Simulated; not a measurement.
# Be2Hg: one candidate structure, part 3 of 3

Where does Be2Hg go from the start given, anatase type (I4_1/amd, No. 141)?

DFT PBE, scalar-relativistic, plane waves, PAW. Earlier steps stand in the parts before.

### 4 The relaxation

input.yaml reads:

```yaml
crystal:
  lattice:
    - [-1.9013183688, 1.9013183688, 7.8049661753]
    - [1.9013183688, -1.9013183688, 7.8049661753]
    - [1.9013183688, 1.9013183688, -7.8049661753]
  atoms:
    - { symbol: Be, position: [0.1549672268, 0.1549672268, 0.0] }
    - { symbol: Be, position: [0.9049672268, 0.4049672268, 0.5] }
    - { symbol: Be, position: [0.5950327732, 0.0950327732, 0.5] }
    - { symbol: Be, position: [0.8450327732, 0.8450327732, 0.0] }
    - { symbol: Hg, position: [0.0, 0.0, 0.0] }
    - { symbol: Hg, position: [0.75, 0.25, 0.5] }
basis:
  ecutwfc: 420
kpoints:
  mp_grid: { grid: [14, 14, 14] }
hamiltonian:
  xc: pbe
scf:
  occupations: { method: gaussian, width: 0.1 }
output:
  forces: true
  stress: true
  eigenvalues: true
relax:
  adjacent_minimum: "off"
  f_tol: 0.01
  max_steps: 80
  cell: { stress_tol: 0.05 }
```

The run is started by

```
> dft run input.yaml --threads 1 --pin off --max-ram 2560MiB --backend cpu --events-out ev --progress --plain --runs-dir out
```

Output:

```text
Warning: RAYON_NUM_THREADS=1 ignored (pool sized by the plan → 1); use --threads N
basis.fft_grid_basis auto: the FFT boxes are laid along the combinations [[1, 0, 1], [0, 1, 1], [0, 0, 1]] of the cell's own vectors, 3.803, 3.803 and 8.255 Å long. The dense box has 27×27×60 points. Along the cell's own vectors, as sized, it would have 60×60×60, 4.94 times as many. Of the 16 symmetry operations that the crystal satisfies within crystal.symmetry.tolerance (time reversal apart; of a slab, those that keep its plane) the dense box along the cell's own vectors carries 16, and the one as laid loses 14 of those. basis.fft_grid_basis: typed keeps the cell's own vectors: state it where this run's energies or levels are differenced outside the engine with another run's, or held beside a run that keeps those vectors.
Engine: dft, aarch64-unknown-linux-gnu
Pseudopotentials: kind: paw
Pseudopotential: Be, paw, valence charge 2, recommended cutoff 420 eV (normal), Be.paw
Pseudopotential: Hg, paw, valence charge 20, recommended cutoff 420 eV (normal), Hg.paw
Functional definition: PBE
  parameter kappa = 0.804
  parameter beta = 0.06672455060314922
  exchange = pbe_x(kappa = kappa, mu = beta*pi^2/3)
  correlation = pbe_c(beta = beta)
Crystal: 6 atoms, lattice volume = 112.860 Å³
Basis set: ecut = 420 eV, 2215 PW (Γ), FFT grids on a1+a3, a2+a3, a3, exchange–correlation on 54×54×120 points (8 copies of the dense FFT grid, shifted against one another)
Bands: 30, of which v1, the nominal top of the filled ones, is band 24 counted from 1 (23 counted from 0)
Symmetry: 16 space group operations
Space group: I41/amd (ITA 141), of the structure as read, at distance tolerance 4.8e-5 Å
k-points: 244 of 2744
Non-local potential: Be, projectors of the file, l = 0: 2, l = 1: 2, l = 2: 1
Non-local potential: Hg, projectors of the file, l = 0: 3, l = 1: 2, l = 2: 2, l = 3: 1
PAW form: soft (Blöchl's): semilocal exchange-correlation on the pseudo side does not see the compensation charge
PAW one-centre angular grid: Be, 110 points (default); XC on 64 Gauss nodes
PAW one-centre angular grid: Hg, 590 points (default); XC on 64 Gauss nodes
Initial density: superposition of atomic densities (neutral atoms: chi_scale 0, normalization atom), corrected by the library's trained network
Initial wavefunctions: pseudopotential atomic-orbital guess
Functional: x = pbe(κ = 0.804, μ = 0.2195149727645171), c = pbe(β = 0.06672455060314922)
SCF iter   1: F=—  HF=-27993.323257 eV  |F-HF|=—  |Δ(HF+E_count)|=         —  Δρ=3.81e-3  dr2=2.05e-2  ethr=1.77e-3  ⟨swp⟩=7.8  Hψ=35690  notcnv=0
preconditioner: auto → Kerker (q_TF=auto, 2.366 Å⁻¹)  [metal: Δε(μ)=0.013 eV  Ē_g=8.950 eV  σ=0.100 eV  W_gap=0.07  n_scr=24 (ndim 8)  ℏωp=19.8 eV  f_vac=0.000  D(μ)=2.43/eV (n_scr^D=12)]
SCF iter   2: F=—  HF=-27993.322026 eV  |F-HF|=—  |Δ(HF+E_count)|=   1.23e-3  Δρ=2.33e-3  dr2=8.66e-3  ethr=4.28e-5  ⟨swp⟩=1.7  Hψ=9723  notcnv=0
SCF iter   3: F=—  HF=-27993.320981 eV  |F-HF|=—  |Δ(HF+E_count)|=   1.04e-3  Δρ=5.36e-4  dr2=6.02e-4  ethr=1.80e-5  ⟨swp⟩=2.2  Hψ=9186  notcnv=0
SCF iter   4: F=—  HF=-27993.321004 eV  |F-HF|=—  |Δ(HF+E_count)|=   2.29e-5  Δρ=2.26e-4  dr2=6.49e-5  ethr=1.25e-6  ⟨swp⟩=2.0  Hψ=10906  notcnv=0
SCF iter   5: F=—  HF=-27993.321028 eV  |F-HF|=—  |Δ(HF+E_count)|=   2.36e-5  Δρ=9.91e-5  dr2=1.35e-5  ethr=1.35e-7  ⟨swp⟩=2.1  Hψ=11228  notcnv=0
SCF iter   6: F=—  HF=-27993.321038 eV  |F-HF|=—  |Δ(HF+E_count)|=   9.72e-6  Δρ=3.83e-5  dr2=2.20e-6  ethr=2.81e-8  ⟨swp⟩=2.0  Hψ=10903  notcnv=0
SCF iter   7: F=-27993.321039 eV  HF=-27993.321039 eV  |F-HF|=8.17e-8  |Δ(HF+E_count)|=   1.13e-6  Δρ=7.21e-6  dr2=8.52e-8  ethr=2.08e-10  ⟨swp⟩=7.0  Hψ=34049  notcnv=0
SCF 1 converged in 7 iterations: F = -27993.321039 eV  dr2 = 8.52e-8
relax step   1: F+E_penalty+E_count = -27993.32103881 eV  Δ(F+E_penalty+E_count) = +0.000e0 eV  max|allowed force component| = 3.450e-2 eV/Å  Δτ_max = 0.0000 Å  P = -0.035 GPa  Ω = 112.860 Å³  (7 SCF iters, dr2 threshold 1.00e-7 eV, accepted)
Crystal: 6 atoms, lattice volume = 112.679 Å³
Initial density: handed on by an earlier stage of this run
Initial wavefunctions: those handed on with the density
iter 1 solved again at ethr=6.45e-8 eV; its pass at ethr=3.10e-3 eV (dr2=3.10e-5 eV) is discarded
SCF iter   1: F=—  HF=-27993.321452 eV  |F-HF|=—  |Δ(HF+E_count)|=         —  Δρ=1.96e-4  dr2=5.48e-5  ethr=6.45e-8  ⟨swp⟩=3.2  Hψ=37179  notcnv=0
preconditioner: auto → Kerker (q_TF=auto, 2.367 Å⁻¹)  [metal: Δε(μ)=0.001 eV  Ē_g=8.987 eV  σ=0.100 eV  W_gap=0.01  n_scr=24 (ndim 8)  ℏωp=19.8 eV  f_vac=0.000  D(μ)=2.43/eV (n_scr^D=12)]
SCF iter   2: F=—  HF=-27993.321448 eV  |F-HF|=—  |Δ(HF+E_count)|=   3.86e-6  Δρ=1.08e-4  dr2=1.75e-5  ethr=6.45e-8  ⟨swp⟩=2.7  Hψ=11472  notcnv=0
SCF iter   3: F=—  HF=-27993.321444 eV  |F-HF|=—  |Δ(HF+E_count)|=   4.13e-6  Δρ=2.41e-5  dr2=1.28e-6  ethr=3.64e-8  ⟨swp⟩=2.1  Hψ=8525  notcnv=0
SCF iter   4: F=-27993.321444 eV  HF=-27993.321444 eV  |F-HF|=4.21e-9  |Δ(HF+E_count)|=   3.32e-7  Δρ=6.56e-6  dr2=7.34e-8  ethr=1.55e-10  ⟨swp⟩=3.5  Hψ=29531  notcnv=0
SCF 2 converged in 4 iterations: F = -27993.321444 eV  dr2 = 7.34e-8
relax step   2: F+E_penalty+E_count = -27993.32144354 eV  Δ(F+E_penalty+E_count) = -4.047e-4 eV  max|allowed force component| = 1.317e-2 eV/Å  Δτ_max = 0.0029 Å  P = -0.007 GPa  Ω = 112.679 Å³  energy of the carried Pulay correction = +3.711e-5 eV  (4 SCF iters, dr2 threshold 7.44e-8 eV, accepted)
Crystal: 6 atoms, lattice volume = 112.594 Å³
iter 1 solved again at ethr=2.89e-8 eV; its pass at ethr=3.10e-3 eV (dr2=1.39e-5 eV) is discarded
SCF iter   1: F=—  HF=-27993.321523 eV  |F-HF|=—  |Δ(HF+E_count)|=         —  Δρ=1.12e-4  dr2=2.08e-5  ethr=2.89e-8  ⟨swp⟩=3.1  Hψ=37016  notcnv=0
preconditioner: auto → Kerker (q_TF=auto, 2.367 Å⁻¹)  [metal: Δε(μ)=0.014 eV  Ē_g=8.990 eV  σ=0.100 eV  W_gap=0.08  n_scr=24 (ndim 8)  ℏωp=19.8 eV  f_vac=0.000  D(μ)=2.42/eV (n_scr^D=12)]
SCF iter   2: F=—  HF=-27993.321533 eV  |F-HF|=—  |Δ(HF+E_count)|=   1.05e-5  Δρ=6.71e-5  dr2=8.25e-6  ethr=2.89e-8  ⟨swp⟩=1.4  Hψ=8429  notcnv=0
SCF iter   3: F=—  HF=-27993.321522 eV  |F-HF|=—  |Δ(HF+E_count)|=   1.13e-5  Δρ=1.13e-5  dr2=3.21e-7  ethr=1.72e-8  ⟨swp⟩=2.0  Hψ=8539  notcnv=0
SCF iter   4: F=—  HF=-27993.321522 eV  |F-HF|=—  |Δ(HF+E_count)|=   6.22e-8  Δρ=5.34e-6  dr2=4.99e-8  ethr=6.68e-10  ⟨swp⟩=2.4  Hψ=10629  notcnv=0
SCF iter   5: F=-27993.321522 eV  HF=-27993.321522 eV  |F-HF|=1.63e-9  |Δ(HF+E_count)|=   1.11e-8  Δρ=1.42e-6  dr2=3.29e-9  ethr=2.26e-11  ⟨swp⟩=4.3  Hψ=25045  notcnv=0
SCF 3 converged in 5 iterations: F = -27993.321522 eV  dr2 = 3.29e-9
relax step   3: F+E_penalty+E_count = -27993.32152179 eV  Δ(F+E_penalty+E_count) = -7.825e-5 eV  max|allowed force component| = 4.408e-4 eV/Å  Δτ_max = 0.0017 Å  P = -0.006 GPa  Ω = 112.594 Å³  energy of the carried Pulay correction = +5.447e-5 eV  (5 SCF iters, dr2 threshold 1.08e-8 eV, accepted)
Initial wavefunctions: pseudopotential atomic-orbital guess (no wavefunctions were taken with the density)
iter 1 solved again at ethr=2.81e-7 eV; its pass at ethr=3.10e-3 eV (dr2=1.35e-4 eV) is discarded
SCF iter   1: F=—  HF=-27993.321469 eV  |F-HF|=—  |Δ(HF+E_count)|=         —  Δρ=4.64e-6  dr2=7.13e-9  ethr=2.81e-7  ⟨swp⟩=3.0  Hψ=52880  notcnv=0
eigensolver tolerance schedule: the retry pair's looser diagonalisation over-reported the residual by 18896.97 of it (diagonalisation noise at an unbounded share of the residual, at the tolerance the schedule requests for it); recorded, not acted on — ethr = c·dr2/N_el stays at c = 1.0e-1
preconditioner: auto → Kerker (q_TF=auto, 2.367 Å⁻¹)  [metal: Δε(μ)=0.013 eV  Ē_g=8.990 eV  σ=0.100 eV  W_gap=0.07  n_scr=24 (ndim 8)  ℏωp=19.8 eV  f_vac=0.000  D(μ)=2.42/eV (n_scr^D=12)]
SCF iter   2: F=—  HF=-27993.321473 eV  |F-HF|=—  |Δ(HF+E_count)|=   4.14e-6  Δρ=2.43e-6  dr2=2.80e-9  ethr=1.49e-11  ⟨swp⟩=3.0  Hψ=16813  notcnv=0
SCF iter   3: F=—  HF=-27993.321473 eV  |F-HF|=—  |Δ(HF+E_count)|=   2.79e-9  Δρ=5.57e-7  dr2=5.81e-10  ethr=5.83e-12  ⟨swp⟩=2.2  Hψ=9272  notcnv=0
SCF iter   4: F=—  HF=-27993.321473 eV  |F-HF|=—  |Δ(HF+E_count)|=  3.06e-10  Δρ=2.86e-7  dr2=1.67e-10  ethr=1.21e-12  ⟨swp⟩=2.0  Hψ=7916  notcnv=0
SCF iter   5: F=-27993.321473 eV  HF=-27993.321473 eV  |F-HF|=1.46e-11  |Δ(HF+E_count)|=  9.09e-11  Δρ=3.39e-8  dr2=1.77e-12  ethr=1.00e-12  ⟨swp⟩=5.2  Hψ=26755  notcnv=0
SCF 4 converged in 5 iterations: F = -27993.321473 eV  dr2 = 1.77e-12
relax step   4: F+E_penalty+E_count = -27993.32147319 eV  Δ(F+E_penalty+E_count) = +4.860e-5 eV  max|allowed force component| = 4.427e-4 eV/Å  Δτ_max = 0.0000 Å  P = -0.006 GPa  Ω = 112.594 Å³  stress off target by 7.35e-3 GPa  SCF on the basis re-selected at this cell (its energy is not comparable with the rows above)  (5 SCF iters)
basis re-selected at this cell: Δ(F+E_penalty+E_count) = +4.860e-5 eV, ΔP = -0.000 GPa vs the last step (what re-selecting the basis moved, of the pressure what is left beyond the Pulay correction that the steps carried, after the strain that the cell walked since its last selection, with what the two solves' SCF thresholds leave and, on support functions, any second-order correction that the steps lacked; it is no measure of the basis error at this ecutwfc). This SCF's stress stands 7.35e-3 GPa from its target on what of the cell is left free (relax.cell.stress_tol is 5.00e-2 GPa) and its largest allowed force component is 4.43e-4 eV/Å (relax.f_tol is 1.00e-2 eV/Å): within both
SCF converged after 5 iterations
Free energy (F): -27993.321473 eV
Harris-Foulkes:  -27993.321473 eV  (|F-HF|=1.46e-11)
Internal energy: -27993.309373 eV  (E = F + TS)
E sigma→0 (E₀):  -27993.315423 eV
Entropy (-TS):   -0.012100 eV (-2.017 meV/atom)
Fermi energy:    7.379684 eV
--- Per-component energies (eV) ---
  E_band       = -1073.619257
  E_kinetic    = 1276.373809
  E_local      = -7265.521958  (includes V_loc(G=0)·N_el)
  E_nonlocal   = 156.057559
  E_hartree    = 3121.023669
  E_xc         = -516.162209
  E_vxc        = -603.064928  (∫ρ·V_xc dr)
  E_paw        = -20121.200165  (= ΣΔE_a)
  E_vpaw       = -879.512935  (= ΣTr[D̂ρ^β])
  E_aug_tail   = 0.001828  (compensation charges beyond the density's cutoff)
  E_ewald      = -4643.881906
  E_smearing   = -0.012100  (= −TS)
  E_closure    = -0.000000  (closes the sum)
  Σ components = -27993.321473   (vs F -27993.321473, Δ=0.00e0)
--- Forces (eV/Å), atoms counted from 1 ---
  atom   1  Be     0.00000000     0.00000000    -0.00044269
  atom   2  Be     0.00000000    -0.00000000    -0.00044269
  atom   3  Be    -0.00000000     0.00000000     0.00044269
  atom   4  Be     0.00000000    -0.00000000     0.00044269
  atom   5  Hg     0.00000000     0.00000000     0.00000000
  atom   6  Hg     0.00000000     0.00000000     0.00000000
  max |Σ_I F_I| component: 1.08e-17 eV/Å
--- Stress (GPa, compression-positive) ---
       -0.004907       0.000000       0.000000
        0.000000      -0.004907       0.000000
        0.000000       0.000000      -0.007349
  P = ⅓ Tr σ = -0.0057 GPa (-0.057 kbar)
--- Band table (eV; the first three rows and the last of 244) ---
  k-point 0: bands = ["-108.3591", "-108.3591", "-56.8249", "-56.8248", "-56.7110", "-56.7110", "-56.7110", "-56.7110", "-1.5689", "-0.5574", "-0.5190", "-0.4509", "-0.4219", "-0.4219", "-0.2923", "-0.2392", "-0.2392", "0.2302", "0.2457", "0.7164", "1.9587", "7.7853", "7.8335", "7.8335", "9.0719", "9.0719", "10.2037", "12.8827", "12.9138", "13.3398"]
  k-point 1: bands = ["-108.3591", "-108.3591", "-56.8249", "-56.8247", "-56.7111", "-56.7111", "-56.7111", "-56.7111", "-1.5299", "-0.5377", "-0.5018", "-0.5000", "-0.4153", "-0.3726", "-0.2824", "-0.2546", "-0.1905", "0.2139", "0.2298", "0.7925", "2.0549", "7.3613", "7.6698", "8.0970", "8.7721", "8.8618", "10.2582", "12.7546", "12.8782", "13.1630"]
  k-point 2: bands = ["-108.3591", "-108.3591", "-56.8249", "-56.8247", "-56.7113", "-56.7113", "-56.7113", "-56.7113", "-1.4283", "-0.5631", "-0.4959", "-0.4825", "-0.3642", "-0.3218", "-0.3001", "-0.2711", "0.0024", "0.1653", "0.1958", "1.0307", "2.3233", "6.7973", "7.2784", "8.1432", "8.2243", "8.3564", "10.4104", "11.7974", "12.6577", "13.1170"]
  k-point 243: bands = ["-108.3591", "-108.3591", "-56.8248", "-56.8248", "-56.7110", "-56.7110", "-56.7110", "-56.7110", "-1.0163", "-1.0163", "-0.5129", "-0.5129", "-0.4883", "-0.4883", "-0.1853", "-0.1853", "-0.1619", "-0.1619", "0.2379", "0.2379", "4.5593", "4.5593", "7.3742", "7.3742", "10.2696", "10.2696", "12.1394", "12.1394", "12.6962", "12.6962"]
--- Relaxed structure (3 steps of the walk, 3 accepted, 1 SCFs on fresh bases) ---
  F+E_penalty+E_count = -27993.32147319 eV   max|allowed force component| = 4.427e-4 eV/Å   (the final SCF, on the basis selected at the relaxed cell)
  cell:  # Å, volume = 112.5939 Å³
    - [-1.8985609705804654, 1.8985609705804654, 7.809182984400677]
    - [1.8985609705804654, -1.8985609705804654, 7.809182984400677]
    - [1.8985609705804654, 1.8985609705804654, -7.809182984400677]
  atoms:
    - { symbol: Be, position: [0.1552643614466344, 0.1552643614466344, 2.367493931902528e-35] }
    - { symbol: Be, position: [0.9052643614466345, 0.40526436144663447, 0.5] }
    - { symbol: Be, position: [0.5947356385533658, 0.09473563855336556, 0.5000000000000001] }
    - { symbol: Be, position: [0.8447356385533658, 0.8447356385533658, -4.438226785989977e-35] }
    - { symbol: Hg, position: [-1.3891183486696277e-20, -1.3891183486696262e-20, 3.673242674288881e-35] }
    - { symbol: Hg, position: [0.75, 0.25000000000000006, 0.5] }
```

It took 3.5 min on 1 thread of Arm Neoverse V1, shared host; peak memory 0.81 GiB.

The steps of the relaxation:

```csv
step,E - E(step 1) (eV/cell),largest force component (eV/Å),pressure (GPa),volume (Å³)
1,0.0000,0.0345,-0.04,112.86
2,-0.0004,0.0132,-0.01,112.68
3,-0.0005,0.0004,-0.01,112.59
4,-0.0004,0.0004,-0.01,112.59
```

Step 1 is the start. Step 4 repeats the geometry before it on a plane-wave basis chosen anew for that cell, so its energy need not be comparable with the rows above.

Lengths and angles in the start's conventional setting:

|  | before | after | change |
| --- | --- | --- | --- |
| a (Å) | 3.803 | 3.797 | -0.1 % |
| b (Å) | 3.803 | 3.797 | -0.1 % |
| c (Å) | 15.610 | 15.618 | +0.1 % |
| volume (Å³/atom) | 18.81 | 18.77 | -0.2 % |
| shortest distance (Å) | 2.119 | 2.121 | +0.1 % |
| space group (0.01 Å) | I4_1/amd | I4_1/amd | same |

The run keeps the 16 symmetry operations of the start, so it could not have lowered the symmetry.

### 5 Changing settings: mixing.algorithm broyden, mixing.beta 0.2, mixing.ndim 2, dr2_threshold 1.0e-09

input.yaml reads:

```yaml
crystal:
  lattice:
    - [-1.8985609706, 1.8985609706, 7.8091829844]
    - [1.8985609706, -1.8985609706, 7.8091829844]
    - [1.8985609706, 1.8985609706, -7.8091829844]
  atoms:
    - { symbol: Be, position: [0.1552643614, 0.1552643614, 0.0] }
    - { symbol: Be, position: [0.9052643614, 0.4052643614, 0.5] }
    - { symbol: Be, position: [0.5947356386, 0.0947356386, 0.5] }
    - { symbol: Be, position: [0.8447356386, 0.8447356386, 0.0] }
    - { symbol: Hg, position: [0.0, 0.0, 0.0] }
    - { symbol: Hg, position: [0.75, 0.25, 0.5] }
basis:
  ecutwfc: 420
kpoints:
  mp_grid: { grid: [14, 14, 14] }
hamiltonian:
  xc: pbe
scf:
  occupations: { method: gaussian, width: 0.1 }
  mixing: { algorithm: broyden, beta: 0.2, ndim: 2 }
  convergence: { dr2_threshold: 1.0e-09 }
output:
  forces: true
  eigenvalues: true
  stress: true
```

The run is started by

```
> dft run input.yaml --threads 1 --pin off --max-ram 2560MiB --backend cpu --events-out ev --progress --plain --runs-dir out
```

Output, cut to the lines that bear on the results:

```text
Warning: output.stress: scf.convergence.dr2_threshold = 1e-9 eV is looser than the 6e-10 eV advised for a printed stress (1e-10 eV for each atom of the cell: 6). What an SCF threshold leaves in a stress goes as its square root, and in the free energy as the threshold itself, and one [...]
Warning: RAYON_NUM_THREADS=1 ignored (pool sized by the plan → 1); use --threads N
[...]
Pseudopotentials: kind: paw
Pseudopotential: Be, paw, valence charge 2, recommended cutoff 420 eV (normal), Be.paw
Pseudopotential: Hg, paw, valence charge 20, recommended cutoff 420 eV (normal), Hg.paw
[...]
Fermi energy:    7.379683 eV
[...]
--- Forces (eV/Å), atoms counted from 1 ---
  atom   1  Be     0.00000000    -0.00000000    -0.00044567
  atom   2  Be     0.00000000     0.00000000    -0.00044567
  atom   3  Be     0.00000000     0.00000000     0.00044567
  atom   4  Be    -0.00000000    -0.00000000     0.00044567
  atom   5  Hg     0.00000000     0.00000000     0.00000000
  atom   6  Hg     0.00000000     0.00000000     0.00000000
[...]
--- Stress (GPa, compression-positive) ---
       -0.004908      -0.000000       0.000000
       -0.000000      -0.004908       0.000000
        0.000000       0.000000      -0.007329
  P = ⅓ Tr σ = -0.0057 GPa (-0.057 kbar)
--- Band table (eV; the first three rows and the last of 244) ---
[...]
```

Wall time 91 s (1 thread of Arm Neoverse V1, shared host); peak memory 0.75 GiB.

```
    run     ending  energy change  pressure (GPa)  gap (eV)  force (eV/Å)  cycles     time
 step 4  converged              0             0.0      0.00          0.00       -  3.5 min
variant  converged   0.0 meV/atom             0.0      0.00          0.00      19     91 s
```

With the changed mixing and convergence setting the energy agrees within 0.5 meV/atom.

### 6 Results

This closing draws on all 3 parts. Changes of volume or cell count from the first structure of part 1.

Formation energies count from the elements, computed with the same settings in runs not shown here.

| quantity | value |
| --- | --- |
| cell (conventional) | a = 3.797 Å, b = 3.797 Å, c = 15.618 Å, α = 90.00°, β = 90.00°, γ = 90.00° |
| space group | I4_1/amd (No. 141) |
| volume | 18.77 Å³/atom |
| gap on the mesh | none (metal) |
| formation energy from the elements | +0.771 eV/atom |

In words: The space group stayed I4_1/amd, and from the first guess the volume went from 14.01 to 18.77 Å³/atom. The formation energy of +0.77 eV/atom is positive, so the elements lie lower than this structure; another structure of the compound can lie lower. The runs treat Hg without spin-orbit coupling.
